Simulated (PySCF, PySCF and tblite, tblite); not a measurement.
# C6H8FN: a path driven as rotation about a bond, and NMR exchange, part 2 of 2

PySCF and tblite. Atoms count from 0. Earlier steps stand in the parts before.

## Step 7: Shieldings, saddle of leg 1: PBE0/pcSseg-1

The job: settings as JSON, then the geometry in Å.

```
{"job": {"kind": "nmr", "xc": "PBE0", "basis": "pcSseg-1", "pop": false}, "charge": 0, "multiplicity": 1}
C     -1.593275     0.480833    -0.806332
C     -1.084747    -0.514615     0.205683
C     -0.297497    -0.041623     1.389633
C      0.380479    -0.839577     0.311551
C      1.407108    -0.213073    -0.622294
F      2.322617    -1.176509    -1.000772
C      2.107725     0.891398     0.013507
N      2.632758     1.768173     0.522916
H     -0.959747     1.364645    -0.842726
H     -2.598024     0.798686    -0.535560
H     -1.637618     0.035670    -1.799814
H     -1.761654    -1.345628     0.366186
H     -0.449443    -0.510950     2.349287
H     -0.071582     1.012453     1.455345
H      0.652409    -1.860974     0.549322
H      0.950491     0.151091    -1.555932
```

The program printed:

```text
coarse grid: 13624 points
cycle   1  E = -387.3581165693  dE =  1.163e+00  |g| = 6.637e-01  |ddm| = 3.580e+00
cycle   2  E = -387.1545255791  dE =  2.036e-01  |g| = 1.216e+00  |ddm| = 1.344e+00
cycle   3  E = -387.4410913721  dE = -2.866e-01  |g| = 2.154e-01  |ddm| = 9.201e-01
cycle   4  E = -387.4503971954  dE = -9.306e-03  |g| = 6.048e-02  |ddm| = 1.708e-01
cycle   5  E = -387.4510583653  dE = -6.612e-04  |g| = 1.776e-02  |ddm| = 4.917e-02
cycle   6  E = -387.4511181939  dE = -5.983e-05  |g| = 3.571e-03  |ddm| = 1.663e-02
cycle   7  E = -387.4511207339  dE = -2.540e-06  |g| = 8.094e-04  |ddm| = 3.887e-03
final grid: 132824 points
cycle   8  E = -387.5059863646  dE = -5.495e-05  |g| = 8.870e-03  |ddm| = 3.750e-02
cycle   9  E = -387.5059780442  dE =  8.320e-06  |g| = 1.110e-02  |ddm| = 1.761e-02
cycle  10  E = -387.5060054738  dE = -2.743e-05  |g| = 1.190e-03  |ddm| = 9.844e-03
cycle  11  E = -387.5060056965  dE = -2.227e-07  |g| = 2.612e-04  |ddm| = 1.111e-03
cycle  12  E = -387.5060057062  dE = -9.633e-09  |g| = 8.635e-05  |ddm| = 2.387e-04
cycle  13  E = -387.5060057076  dE = -1.389e-09  |g| = 3.775e-05  |ddm| = 8.743e-05
cycle  14  E = -387.5060057078  dE = -2.524e-10  |g| = 1.593e-05  |ddm| = 3.497e-05
converged SCF energy = -387.5060057078

GIAO shielding tensors (ppm)
atom      isotropic    diamagn.    paramagn.     s11        s22        s33       span
  0 C      170.168     247.051     -76.884    153.980    169.348    187.175     33.195
  1 C      172.171     252.795     -80.623    144.255    166.236    206.022     61.766
  2 C      171.290     253.151     -81.861    142.652    167.228    203.989     61.337
  3 C      164.885     251.356     -86.471    133.897    146.326    214.432     80.535
  4 C      106.689     243.234    -136.545     69.405     95.025    155.637     86.232
  5 F      383.775     468.190     -84.414    328.176    396.519    426.630     98.453
  6 C       65.637     261.794    -196.157    -53.554    -45.136    295.601    349.155
  7 N      -46.136     338.148    -384.284   -215.124   -183.417    260.132    475.256
  8 H       31.768      31.087       0.681     26.935     30.815     37.554     10.619
  9 H       29.845      28.490       1.355     25.218     27.003     37.314     12.097
 10 H       30.299      29.557       0.743     25.590     27.553     37.755     12.165
 11 H       30.593      31.774      -1.180     23.477     27.782     40.520     17.043
 12 H       30.569      31.368      -0.799     25.230     25.943     40.533     15.303
 13 H       31.443      32.978      -1.535     26.902     29.214     38.213     11.311
 14 H       30.334      31.709      -1.375     23.355     28.312     39.336     15.981
 15 H       26.536      28.966      -2.429     23.172     27.870     28.567      5.396
```

It took 17 s on 1 thread of Arm Neoverse V2, shared host; peak memory 0.81 GiB.

Key values: HOMO -8.67 eV, LUMO -0.23 eV; dipole 3.96 D.

## Step 8: Shieldings, end: PBE0/pcSseg-1

The job: settings as JSON, then the geometry in Å.

```
{"job": {"kind": "nmr", "xc": "PBE0", "basis": "pcSseg-1", "pop": false}, "charge": 0, "multiplicity": 1}
C     -1.473520     0.660202    -0.714463
C     -1.073095    -0.473441     0.195688
C     -0.262330    -0.213537     1.429844
C      0.352065    -0.946333     0.271276
C      1.440733    -0.333032    -0.593997
F      2.604922    -1.065627    -0.436920
C      1.724836     1.056662    -0.276393
N      1.960297     2.146347    -0.028488
H     -0.733524     1.456784    -0.702144
H     -2.425720     1.075360    -0.390026
H     -1.590462     0.307520    -1.738617
H     -1.826563    -1.250128     0.264184
H     -0.477584    -0.772139     2.327664
H      0.060703     0.799761     1.615888
H      0.519400    -2.011373     0.383799
H      1.184482    -0.404029    -1.664433
```

The program printed:

```text
coarse grid: 13624 points
cycle   1  E = -387.3601616393  dE =  1.165e+00  |g| = 6.623e-01  |ddm| = 3.581e+00
cycle   2  E = -387.1620793506  dE =  1.981e-01  |g| = 1.206e+00  |ddm| = 1.346e+00
cycle   3  E = -387.4422481752  dE = -2.802e-01  |g| = 2.170e-01  |ddm| = 9.160e-01
cycle   4  E = -387.4517069680  dE = -9.459e-03  |g| = 6.083e-02  |ddm| = 1.741e-01
cycle   5  E = -387.4523732631  dE = -6.663e-04  |g| = 1.797e-02  |ddm| = 4.884e-02
cycle   6  E = -387.4524342031  dE = -6.094e-05  |g| = 3.592e-03  |ddm| = 1.733e-02
cycle   7  E = -387.4524367634  dE = -2.560e-06  |g| = 8.131e-04  |ddm| = 4.087e-03
final grid: 132824 points
cycle   8  E = -387.5072910393  dE = -5.424e-05  |g| = 8.684e-03  |ddm| = 3.904e-02
cycle   9  E = -387.5072817062  dE =  9.333e-06  |g| = 1.125e-02  |ddm| = 1.839e-02
cycle  10  E = -387.5073089947  dE = -2.729e-05  |g| = 1.274e-03  |ddm| = 1.028e-02
cycle  11  E = -387.5073092437  dE = -2.490e-07  |g| = 4.494e-04  |ddm| = 1.205e-03
cycle  12  E = -387.5073092724  dE = -2.866e-08  |g| = 2.608e-04  |ddm| = 4.630e-04
cycle  13  E = -387.5073092856  dE = -1.316e-08  |g| = 4.903e-05  |ddm| = 1.779e-04
cycle  14  E = -387.5073092861  dE = -4.929e-10  |g| = 1.039e-05  |ddm| = 4.510e-05
converged SCF energy = -387.5073092861

GIAO shielding tensors (ppm)
atom      isotropic    diamagn.    paramagn.     s11        s22        s33       span
  0 C      172.116     247.518     -75.403    158.375    168.944    189.028     30.653
  1 C      175.094     252.659     -77.565    145.883    167.792    211.608     65.725
  2 C      173.787     252.889     -79.102    145.919    167.671    207.769     61.849
  3 C      166.110     251.531     -85.421    129.391    155.742    213.198     83.808
  4 C      103.887     242.289    -138.402     66.677     94.481    150.503     83.826
  5 F      386.098     468.017     -81.919    328.875    408.068    421.351     92.477
  6 C       65.691     262.912    -197.221    -51.938    -46.177    295.188    347.125
  7 N      -52.552     337.889    -390.441   -215.591   -195.537    253.473    469.064
  8 H       30.968      31.819      -0.851     24.833     31.606     36.464     11.631
  9 H       30.075      28.944       1.131     25.326     27.174     37.725     12.399
 10 H       30.418      29.992       0.427     25.838     27.697     37.720     11.882
 11 H       30.703      31.865      -1.162     23.599     27.800     40.710     17.111
 12 H       30.696      31.111      -0.415     25.015     26.099     40.975     15.960
 13 H       30.838      32.709      -1.871     25.443     29.203     37.868     12.425
 14 H       30.403      31.540      -1.137     23.434     28.150     39.624     16.191
 15 H       26.121      28.419      -2.298     22.444     26.931     28.989      6.544
```

Run time: 17 s. Hardware: 1 thread of Arm Neoverse V2, shared host; peak memory 0.81 GiB.

Key values: HOMO -8.63 eV, LUMO -0.26 eV; dipole 3.74 D.

## Step 9: Kinetics and line shapes

The job: settings as JSON, then the geometry in Å.

```
{"job": {"smiles": "C[C@@H]1C[C@@H]1[C@H](F)C#N", "charge": 0, "mult": 1, "motion": "rotation", "what": "crowded single bond", "atoms": [3, 4], "drives": [{"terms": [["t", [2, 3, 4, 5], 0.1111111111111111], ["t", [2, 3, 4, 6], 0.1111111111111111], ["t", [2, 3, 4, 15], 0.1111111111111111], ["t", [1, 3, 4, 5], 0.1111111111111111], ["t", [1, 3, 4, 6], 0.1111111111111111], ["t", [1, 3, 4, 15], 0.1111111111111111], ["t", [14, 3, 4, 5], 0.1111111111111111], ["t", [14, 3, 4, 6], 0.1111111111111111], ["t", [14, 3, 4, 15], 0.1111111111111111]], "by": -120, "n": 8}], "study": "path", "level": {"kind": "nmr", "xc": "PBE0", "basis": "pcSseg-1"}, "fields": [270, 300, 600], "first": 5, "seed": 771, "kind": "path"}, "charge": 0, "multiplicity": 1}
C     -1.700872     0.187605    -0.940447
C     -1.073313    -0.543855     0.219779
C     -0.436904     0.204536     1.350460
C      0.420328    -0.598569     0.413601
C      1.360471     0.106731    -0.537739
F      1.617281    -0.694250    -1.638241
C      2.609160     0.409785     0.143528
N      3.573813     0.644617     0.707363
H     -1.311928     1.198426    -1.036832
H     -2.776497     0.257182    -0.791942
H     -1.519104    -0.346861    -1.871554
H     -1.596813    -1.457358     0.476262
H     -0.558984    -0.152119     2.361134
H     -0.383776     1.280922     1.276640
H      0.838132    -1.527099     0.785687
H      0.931407     1.039251    -0.929109
```

The program printed:

```text
stationary points (kcal/mol above the start)
  n  kind          group   xTB      DFT    lowest mode
  0  minimum      C1       0.00     0.00      30.3
  1  saddle       C1       0.79     3.10     -34.3
  2  minimum      C1       0.25     2.08      50.5

GFN2-xTB energies: T/K, barrier G, reaction G (kcal/mol), k forward, k back (1/s)
 150.00     1.15     0.46   6.59e+10   3.09e+11
 200.00     1.31     0.51   1.55e+11   5.56e+11
 250.00     1.48     0.55   2.66e+11   8.09e+11
 298.15     1.65     0.59   3.85e+11   1.05e+12
 350.00     1.84     0.63   5.19e+11   1.29e+12
 400.00     2.03     0.67   6.51e+11   1.52e+12
 500.00     2.42     0.74   9.14e+11   1.93e+12

PBE0/pcSseg-1 + D3(BJ) energies: T/K, barrier G, reaction G (kcal/mol), k forward, k back (1/s)
 150.00     3.46     2.29   2.81e+07   6.06e+10
 200.00     3.62     2.34    4.6e+08   1.64e+11
 250.00     3.79     2.38   2.53e+09   3.04e+11
 298.15     3.96     2.42   7.76e+09   4.61e+11
 350.00     4.15     2.46   1.87e+10   6.43e+11
 400.00     4.34     2.50   3.55e+10   8.23e+11
 500.00     4.73     2.57   8.92e+10   1.18e+12
```

Hardware: 1 thread of Arm Neoverse V2, shared host.

Barriers by level (kcal/mol; entropies in cal/(mol K)). Zero-point and thermal terms come from xTB in every row. ΔG‡ leaves symmetry out; the rate counts one path; effective ΔG‡, where given, is the barrier that would give that rate by Eyring's equation alone:

```
                 level   ΔE‡  with zero-point   ΔH‡   ΔS‡  ΔG‡ (298 K)  ΔE of reaction  k at 298 K (1/s)  effective ΔG‡
              GFN2-xTB  0.79             0.83  0.18  -4.9         1.65            0.25           3.8e+11           1.65
PBE0/pcSseg-1 + D3(BJ)  3.10             3.14  2.50  -4.9         3.96            2.08           7.8e+09           3.96
```

Sites that the driver pairs across this motion, and where their lines would merge (no couplings; faster rotations or exchange between molecules can average them sooner):

| nucleus | sites: shielding (ppm) | proton frequency (MHz) | spread (Hz) | coalescence (K) | lines at 298 K |
| --- | --- | --- | --- | --- | --- |
| 19F | F5: 379.4; F5 (end): 386.1 | 600 | 3785 | not given | – |
| 1H | H15: 27.13; H15 (end): 26.12 | 600 | 603 | not given | – |
| 13C | C1: 171.3; C1 (end): 175.1 | 600 | 576 | not given | – |
| 13C | C3: 162.4; C3 (end): 166.1 | 600 | 557 | not given | – |
| 15N | N7: -43.6; N7 (end): -52.6 | 600 | 544 | not given | – |
| 1H | H13: 31.67; H13 (end): 30.84 | 600 | 498 | not given | – |
| 13C | C0: 171.2; C0 (end): 172.1 | 600 | 143 | not given | – |
| 13C | C4: 104.7; C4 (end): 103.9 | 600 | 122 | not given | – |

A dash: the driver gave no coalescence for this row (it judged the minor form too scarce).

Rows that set an atom against itself at the end compare its shielding in the two forms.

## Step 10: Outcome

This closing draws on all 2 parts.

| quantity | value |
| --- | --- |
| barrier (PBE0/pcSseg-1 + D3(BJ)) | ΔE‡ 3.1, ΔG‡(298 K) 4.0 kcal/mol |
| barrier (GFN2-xTB) | ΔE‡ 0.8 kcal/mol |
| rate at 298 K | 7.8e+09 s⁻¹ |
| end of the path | 2.1 kcal/mol from the start |

What this shows: The barrier is 3.1 kcal/mol at the DFT level (xTB: 0.8); with thermal terms and the count of paths the DFT value gives a rate of 7.8e+09 s⁻¹ at 298 K. An error of 1.4 kcal/mol changes that rate tenfold.
